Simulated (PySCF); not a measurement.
**SbH2Br (SMILES [H][Sb]([H])[Br]): levels of theory compared**

Aim: a comparison of 6 runs (B3LYP/STO-6G, PBE0/STO-6G, SVWN5/STO-6G, BCCD(T)/STO-6G, NEVPT2(2,2)/STO-6G, CISD/STO-6G) of SbH2Br. 

Program for the calculation: PySCF 2.14.0.

4 further runs of the same task are left out: 4 set aside as unsound or not needed.

### 1 The molecule

SbH2Br: 4 atoms, total charge 0, spin state singlet. SMILES: `[H][Sb]([H])[Br]`. The Sb1–H2 distance was set to 2.559 Å, away from the relaxed value. At this shape a bond of the SMILES string is far longer than usual.

Bond lengths: Sb1–Br4 2.495 Å, Sb1–H3 1.706 Å. Angles: H3–Sb1–Br4 89.6°.

### 2 A single-point energy at B3LYP/STO-6G (run 1)

The input, run.py:

```python
from pyscf import gto, dft

mol = gto.M(
    atom='''
Sb    -1.137562     0.328701     2.580986
H      2.755296     0.233003    -0.284744
H     -2.379566     2.568839     0.623834
Br    -3.131148    -3.034842    -0.054256
''',
    max_memory=1860,
    basis='sto-6g',
    verbose=3,
    unit='bohr',
)

myscf = dft.RKS(mol)
myscf.xc = 'b3lyp'
myscf.conv_tol = 1e-10
myscf.grids.level = 5
myscf.kernel()
if not myscf.converged:
    myscf = myscf.newton().run(myscf.mo_coeff, myscf.mo_occ)

etot = myscf.e_tot
print('E = %.10f Eh' % etot)
```

Command:

```sh
$ OMP_NUM_THREADS=1 python run.py
```

Output:

```text
converged SCF energy = -8848.02784514144
E = -8848.0278451414 Eh
```

Wall time 12 s (1 thread of Arm Neoverse V1, shared host); peak memory 0.32 GiB.

### 3 A single-point energy at PBE0/STO-6G (run 2)

The input, job.py:

```python
from pyscf import gto, dft

mol = gto.Mole()
mol.atom = '''
Sb    -0.601972     0.173941     1.365799
H      1.458040     0.123300    -0.150680
H     -1.259212     1.359371     0.330119
Br    -1.656932    -1.605969    -0.028711
'''
mol.basis = 'sto-6g'
mol.max_memory = 1860
mol.spin = 0
mol.verbose = 3
mol.build()

calc0 = dft.RKS(mol, xc='pbe0')
calc0.grids.level = 5
calc0.conv_tol = 1e-10
calc0.kernel()
if not calc0.converged:
    calc0 = calc0.newton().run(calc0.mo_coeff, calc0.mo_occ)

energy = calc0.e_tot
print('E(%s) = %.9f' % ('PBE0', energy))
```

Command:

```sh
$ OMP_NUM_THREADS=1 python job.py
```

Output:

```text
converged SCF energy = -8847.51503597324
E(PBE0) = -8847.515035973
```

Wall time 12 s (1 thread of Arm Neoverse V1, shared host); peak memory 0.32 GiB.

Runs 3 to 5 aren't shown in full; the table further down has their settings and results.

### 4 A single-point energy at CISD/STO-6G (run 6)

The input, start.xyz:

```xyz
4

Sb    -0.601972     0.173941     1.365799
H      1.458040     0.123300    -0.150680
H     -1.259212     1.359371     0.330119
Br    -1.656932    -1.605969    -0.028711
```

The input, input.py:

```python
from pyscf import gto, ci

molecule = gto.M(
    atom='start.xyz',
    verbose=4,
    max_memory=1860,
    basis='sto-6g',
)

mf = molecule.RHF()
mf.conv_tol = 1e-10
mf.kernel()
if not mf.converged:
    mf = mf.newton().run(mf.mo_coeff, mf.mo_occ)

cisd = ci.CISD(mf, frozen=27)
cisd.kernel()
etot = cisd.e_tot
print('E(%s) = %.9f' % ('CISD', etot))
```

Command:

```sh
$ OMP_NUM_THREADS=1 python input.py
```

Output:

```text
PySCF version 2.14.0

[... 56 lines left out ...]
converged SCF energy = -8844.36245741869
[... 1 line left out ...]
******** <class 'pyscf.ci.cisd.RCISD'> ********
CISD nocc = 17, nmo = 20
frozen orbitals 27
max_cycle = 50
direct = 0
conv_tol = 1e-09
max_cycle = 50
max_space = 12
lindep = 0
nroots = 1
Init t2, MP2 energy = -0.0636508412182709
RCISD converged
E(RCISD) = -8844.46390862955  E_corr = -0.1014512108583432
E(CISD) = -8844.463908630
```

It took 4.5 s on 1 thread of Arm Neoverse V1, shared host; peak memory 0.13 GiB.

### 5 All runs side by side

```
run               level  integration grid  frozen core orbitals   energy (Eh)  dipole moment (D) of the reference  HOMO energy (eV)  LUMO energy (eV)  wall time
  1        B3LYP/STO-6G                 5                     –  -8848.027845                                1.34             -4.38             -0.19       12 s
  2         PBE0/STO-6G                 5                     –  -8847.515036                                1.43             -4.57              0.01       12 s
  3        SVWN5/STO-6G                 5                     –  -8838.225745                                1.33             -3.45             -0.66      8.7 s
  4      BCCD(T)/STO-6G                 –                    27  -8844.471995                                   –                 –                 –      5.4 s
  5  NEVPT2(2,2)/STO-6G                 –                     –  -8844.459252                                1.93             -6.70              3.40      5.1 s
  6         CISD/STO-6G                 –                    27  -8844.463909                                1.93             -6.70              3.40      4.5 s
```

### 6 Summary of results

```
                                           quantity           value
                                run 6: total energy  -8844.46391 Eh
        run 6: dipole moment (Hartree–Fock density)          1.93 D
         run 6: HOMO energy (Hartree–Fock orbitals)        -6.70 eV
         run 6: LUMO energy (Hartree–Fock orbitals)         3.40 eV
       run 6: HOMO–LUMO gap (Hartree–Fock orbitals)        10.09 eV
run 6: correlation energy (27 core orbitals frozen)      -101.5 mEh
```

**Reading.** Over runs 1, 2, 3 the dipole moment (its size) runs from 1.33 D (SVWN5/STO-6G) to 1.43 D (PBE0/STO-6G). Over runs 1, 2, 3 the HOMO–LUMO gap runs from 2.79 eV (SVWN5/STO-6G) to 4.58 eV (PBE0/STO-6G). Totals of different functionals can't be ranked against each other. In runs 1, 2, 3, 4, 5, 6 the basis is minimal, so the values are rough. In runs 1, 2, 3, 4, 5, 6 relativity is left out where basis or elements ask for it. All runs together took 48 s, the longest 12 s.
